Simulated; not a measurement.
Runs of the program on HfIn4SiO6. Symmetry: P312, No. 149, trigonal system. Conventional cell: a = 5.277 Å, b = 5.277 Å, c = 10.559 Å, α = 90.00°, β = 90.00°, γ = 120.00°. Around Hf (site symmetry 32) lie 6 O at 2.10 Å. Around In (site symmetry 3) lie 3 O at 2.62 Å. In (site symmetry 3) has 3 O at 2.32 Å as nearest neighbours. Around Si (site symmetry 32) lie 6 O at 1.83 Å. Around O (site symmetry 1) lie 1 Si at 1.83 Å and 1 Hf at 2.10 Å. The cell was built by a generator and needn't be a form met in nature.

```tsv
task	level	cell	k mesh	points for each segment of the path	gap on the mesh (eV)	pressure (GPa)	relaxed volume (Å³/atom)	largest force (eV/Å)
relaxation of cell and atoms	PBE+D3(BJ)+ATM	relaxed	4 × 4 × 2	-	none	0.0	(a)	-
relaxation of cell and atoms	RPBE	relaxed	4 × 4 × 2	-	0.78	0.0	(b)	-
band structure	PBEsol	as given	6 × 6 × 3	10	none	-3.0	-	0.32
relaxation of cell and atoms	PBEsol	relaxed	4 × 4 × 2	-	none	0.0	19.28	0.01
relaxation of cell and atoms	BLYP	relaxed	4 × 4 × 2	-	0.96	0.0	(c)	-
```

Alike in all rows: potentials or basis built-in PAW; no spin polarisation; cutoff (eV) 420; smearing fermi-dirac 0.05 eV.

Task: Fill in the values left out.

Result: (a) 19.82; (b) 24.30; (c) 24.99.

Caveats: the plane-wave basis is chosen anew once the cell has moved, so the energies of steps on either side of that aren't comparable (some runs); the PAW data sets come from PBE, with cores solved anew for the run's functional, which leaves a small shift of forces and pressure (some runs); the potentials were made for another functional, which shifts forces and pressure (some runs); spin-orbit coupling is left out, which moves the levels of the heavy elements (some runs); pairwise dispersion overbinds metals, which lowers pressure and volume (some runs); the volume moved by over 15 % (some runs).

A k mesh can miss the band edges, and the runs leave out spin-orbit coupling on Hf, In.

A gap of «none» marks a metal or a gap under the smearing width.

Not every run made on this cell is shown here.

Cost: 5 timed runs behind this (inputs of 12 atoms) took 22 to 69 s of wall time each (median 35 s), on 8 threads of Arm Neoverse V2. Among them: PBEsol band structure, 26 s; PBEsol cell relaxation, 35 s; RPBE cell relaxation, 69 s; BLYP cell relaxation, 69 s. Launch command: `dft run input.yaml --threads 8 --pin off --max-ram 20480MiB --backend cpu --events-out ev --progress --plain --runs-dir out`. Each time covers all that its run computed. The hosts were shared with other jobs. The program was a development build.
